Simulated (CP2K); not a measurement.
# GFN0-xTB run of C3H6GaN (SMILES C1#[N+][GaH2-][CH2]C1)

Aim: the vertical singlet–triplet gap of C3H6GaN at GFN0-xTB, from 2 runs. 

The calculation is run with CP2K 2026.2.

2 further runs of the same task are left out: 1 that didn't finish, 1 set aside as unsound or not needed.

### 1 Starting point

C3H6GaN has 11 atoms, charge 0, and is taken as a singlet. As SMILES, `C1#[N+][GaH2-][CH2]C1`. The shape comes from GFN2-xTB, which is rough for such elements, and wasn't checked as a minimum. This is one conformer, not always the lowest.

Bond lengths: C1–N2 1.159 Å, N2–Ga3 2.232 Å, Ga3–C4 2.092 Å, C1–C5 1.426 Å, C4–C5 1.565 Å, Ga3–H6 1.549 Å, Ga3–H7 1.548 Å, C4–H8 1.096 Å, C4–H9 1.096 Å, C5–H10 1.092 Å, C5–H11 1.092 Å. Some angles: C1–N2–Ga3 83.0°, N2–C1–C5 164.4°, N2–Ga3–C4 89.3°, Ga3–C4–C5 104.6°, C1–C5–C4 98.7°, N2–Ga3–H6 98.2°, N2–Ga3–H7 98.0°, C4–Ga3–H6 119.7°, C4–Ga3–H7 119.8°, Ga3–C4–H8 113.9°.

### 2 Energy and gradient at GFN0-xTB

File molecule.inp:

```
&GLOBAL
  PROJECT_NAME molecule
  RUN_TYPE ENERGY_FORCE
  PRINT_LEVEL MEDIUM
&END

&FORCE_EVAL
  METHOD QS
  &DFT
    CHARGE 0
    MULTIPLICITY 1
    &QS
      METHOD XTB
      EPS_DEFAULT 1.0E-10
      &XTB
        GFN_TYPE 0
        CHECK_ATOMIC_CHARGES F
      &END
    &END
    &POISSON
      PERIODIC NONE
      POISSON_SOLVER ANALYTIC
    &END
    &SCF
      SCF_GUESS ATOMIC
      EPS_SCF 1.0E-07
      MAX_SCF 150
      ADDED_MOS 8
      &DIAGONALIZATION
        ALGORITHM STANDARD
      &END
      &MIXING
        METHOD DIRECT_P_MIXING
        ALPHA 0.4
      &END
    &END
    &PRINT
      &MOMENTS
        PERIODIC F
        REFERENCE COM
        MAX_MOMENT 1
      &END
      &MO ON
        ENERGIES T
        OCCUPATION_NUMBERS T
        NDIGITS 6
        &EACH
          QS_SCF 0
        &END
        ADD_LAST NUMERIC
      &END
      &HIRSHFELD OFF
      &END
    &END
  &END
  &SUBSYS
    &CELL
      ABC [angstrom] 11.7 12.8 11.6
      PERIODIC NONE
    &END
    &COORD
      C      1.231440    -0.326060    -0.483260
      N      1.920220     0.589580    -0.309900
      Ga     0.071610     1.469090     0.579880
      C     -0.951260    -0.301600     0.140650
      C      0.122640    -1.221630    -0.528810
      H      0.608850     1.709780     2.012440
      H     -0.060840     2.689220    -0.363120
      H     -1.788960    -0.170600    -0.553530
      H     -1.358060    -0.812630     1.020930
      H      0.327350    -2.129950     0.041290
      H     -0.123000    -1.495220    -1.556580
    &END
    &TOPOLOGY
      &CENTER_COORDINATES
      &END
    &END
  &END
  &PRINT
    &FORCES ON
    &END
  &END
&END
```

The run is started by

```sh
OMP_NUM_THREADS=1 cp2k.psmp -i molecule.inp > molecule.out 2>&1
```

Standard output:

```text
CP2K| version string:                                       CP2K version 2026.2
[...]
 GLOBAL| Method name                                                        CP2K
[...]
 GLOBAL| Run type                                                   ENERGY_FORCE
[...]
                             - Atoms:                                         11
[...]
                             - Spherical basis functions:                     37
[...]
 Number of electrons:                                                         26
[...]
 TB_DIPOLE| Moment [Debye]         -0.73223034      -2.04143790      -0.60680207
 TB_DIPOLE| Derivative [a.u.]       0.00000000       0.00000000       0.00000000
[...]
 ENERGY| Total FORCE_EVAL ( QS ) energy [hartree]            -13.840228722750645
 FORCES| Atomic forces [hartree/bohr]
 FORCES|   Atom     x               y               z               |f|
 FORCES|      1  8.28024436E-03 -1.47349386E-03 -3.01693773E-03   8.93507381E-03
 FORCES|      2 -5.70250245E-04 -5.97873873E-03 -2.21614408E-03   6.40170264E-03
 FORCES|      3 -1.01406019E-03  7.69816610E-03  3.58258262E-03   8.55131438E-03
 FORCES|      4 -5.81400009E-03 -3.54239976E-03  4.57591075E-04   6.82353154E-03
 FORCES|      5 -4.34414617E-05  4.45503892E-03  1.93811549E-03   4.85855437E-03
 FORCES|      6 -8.46157279E-06 -7.09219028E-05  9.87410881E-04   9.89990789E-04
 FORCES|      7 -5.25407751E-04  7.19318385E-04 -7.22993234E-04   1.14725388E-03
 FORCES|      8  1.62036010E-03 -3.46245284E-03  1.33789202E-03   4.05019772E-03
 FORCES|      9  2.55796472E-04 -1.28250787E-03 -4.00615180E-03   4.21420343E-03
 FORCES|     10 -1.33138926E-03  1.80951861E-03  4.65467329E-05   2.24702505E-03
 FORCES|     11 -8.49390371E-04  1.12847294E-03  1.61208803E-03   2.14330189E-03
 FORCES| Sum    -7.29993323E-16 -9.14632953E-16  6.15826834E-17
 FORCES| Total atomic force                                       1.17185158E-15
[...]
```

Wall time 0.4 s (1 thread of Arm Neoverse N1, shared host); peak memory 0.14 GiB.

### 3 The triplet at the same level

File molecule.inp:

```
&FORCE_EVAL
    METHOD QS
    &DFT
        CHARGE 0
        MULTIPLICITY 3
        UKS T
        &QS
            METHOD XTB
            EPS_DEFAULT 1.0E-10
            &XTB
                GFN_TYPE 0
                CHECK_ATOMIC_CHARGES F
            &END XTB
        &END QS
        &POISSON
            PERIODIC NONE
            POISSON_SOLVER ANALYTIC
        &END POISSON
        ! self-consistent field
        &SCF
            SCF_GUESS ATOMIC
            EPS_SCF 1.0E-07
            MAX_SCF 150
            ADDED_MOS 4
            &DIAGONALIZATION
                ALGORITHM STANDARD
            &END DIAGONALIZATION
            &MIXING
                METHOD DIRECT_P_MIXING
                ALPHA 0.4
            &END MIXING
        &END SCF
        &PRINT
            &MOMENTS
                PERIODIC F
                REFERENCE COM
                MAX_MOMENT 1
            &END MOMENTS
            &MO ON
                ENERGIES T
                OCCUPATION_NUMBERS T
                NDIGITS 6
                &EACH
                    QS_SCF 0
                &END EACH
                ADD_LAST NUMERIC
            &END MO
            &HIRSHFELD OFF
            &END HIRSHFELD
        &END PRINT
    &END DFT
    &SUBSYS
        ! vacuum box
        &CELL
            ABC [angstrom] 11.7 12.8 11.6
            PERIODIC NONE
        &END CELL
        &COORD
            C      1.231440    -0.326060    -0.483260
            N      1.920220     0.589580    -0.309900
            Ga     0.071610     1.469090     0.579880
            C     -0.951260    -0.301600     0.140650
            C      0.122640    -1.221630    -0.528810
            H      0.608850     1.709780     2.012440
            H     -0.060840     2.689220    -0.363120
            H     -1.788960    -0.170600    -0.553530
            H     -1.358060    -0.812630     1.020930
            H      0.327350    -2.129950     0.041290
            H     -0.123000    -1.495220    -1.556580
        &END COORD
        &TOPOLOGY
            &CENTER_COORDINATES
            &END CENTER_COORDINATES
        &END TOPOLOGY
    &END SUBSYS
    &PRINT
        &FORCES ON
        &END FORCES
    &END PRINT
&END FORCE_EVAL
&GLOBAL
    PROJECT_NAME molecule
    RUN_TYPE ENERGY_FORCE
    PRINT_LEVEL MEDIUM
&END GLOBAL
```

The run is started by

```sh
OMP_NUM_THREADS=1 cp2k.psmp -i molecule.inp > molecule.out 2>&1
```

Standard output:

```text
CP2K| version string:                                       CP2K version 2026.2
[...]
 GLOBAL| Method name                                                        CP2K
[...]
 GLOBAL| Run type                                                   ENERGY_FORCE
[...]
                             - Atoms:                                         11
[...]
                             - Spherical basis functions:                     37
[...]
 Number of electrons:                                                         14
[...]
 TB_DIPOLE| Moment [Debye]         -9.17592100      -1.75009872       1.89994221
 TB_DIPOLE| Derivative [a.u.]       0.00000000       0.00000000       0.00000000
[...]
 ENERGY| Total FORCE_EVAL ( QS ) energy [hartree]            -13.671785872677328
 FORCES| Atomic forces [hartree/bohr]
 FORCES|   Atom     x               y               z               |f|
 FORCES|      1 -3.29584346E-02 -1.67860547E-01 -5.85982402E-02   1.80823603E-01
 FORCES|      2  8.19187033E-02  1.46250878E-01  3.58781982E-02   1.71427064E-01
 FORCES|      3  1.16129638E-02  1.62528821E-02  3.51166611E-03   2.02817382E-02
 FORCES|      4 -3.84121430E-02 -5.44391707E-02 -1.12196116E-02   6.75647521E-02
 FORCES|      5 -1.84311262E-02  3.05697290E-02  1.80789241E-02   4.00132758E-02
 FORCES|      6 -4.12922175E-03 -2.92424687E-03  1.58781017E-03   5.30309656E-03
 FORCES|      7 -4.95856189E-03 -1.65384279E-03 -1.10082538E-03   5.34175519E-03
 FORCES|      8  3.84675382E-03  1.27987008E-02  2.93231264E-03   1.36822043E-02
 FORCES|      9  4.34381066E-03  1.20784834E-02  4.77955575E-03   1.36968101E-02
 FORCES|     10 -1.32769122E-03  4.34811726E-03  2.31202605E-03   5.10042666E-03
 FORCES|     11 -1.50505291E-03  4.57901754E-03  1.83818421E-03   5.15863422E-03
 FORCES| Sum    -3.74483430E-16 -6.01949046E-16 -1.09287579E-16
 FORCES| Total atomic force                                       7.17303470E-16
[...]
```

It took 0.4 s on 1 thread of Arm Neoverse N1, shared host; peak memory 0.14 GiB.

### 4 What came out

Level: GFN0-xTB.

| quantity | value |
| --- | --- |
| singlet: total energy | -13.84023 Eh |
| singlet: dipole moment (from atomic charges alone) | 2.25 D |
| singlet: HOMO energy | -11.37 eV |
| singlet: LUMO energy | -6.79 eV |
| singlet: HOMO–LUMO gap | 4.58 eV |
| singlet: dispersion energy | -8.46 kJ/mol |
| singlet: largest force on an atom | 0.459 eV/Å |
| triplet: total energy | -13.67179 Eh |
| triplet: dipole moment (from atomic charges alone) | 9.53 D |
| triplet: HOMO energy (highest over α and β) | -6.79 eV |
| triplet: dispersion energy | -8.46 kJ/mol |
| triplet: largest force on an atom | 9.298 eV/Å |
| vertical energy of the triplet above the singlet | 4.584 eV |

The method runs without spin polarisation, so open shells lack the exchange term that lowers high spin: such gaps come out too high and can have the wrong sign. The largest force (singlet) is 0.46 eV/Å: the shape isn't a stationary point for this species at this level. At this shape the triplet lies 4.58 eV (442 kJ/mol) above the singlet. The dipole (singlet) comes from point charges on the atoms alone, without atomic dipoles, so it is partial. The dipole (triplet) comes from point charges on the atoms alone, without atomic dipoles, so it is partial.
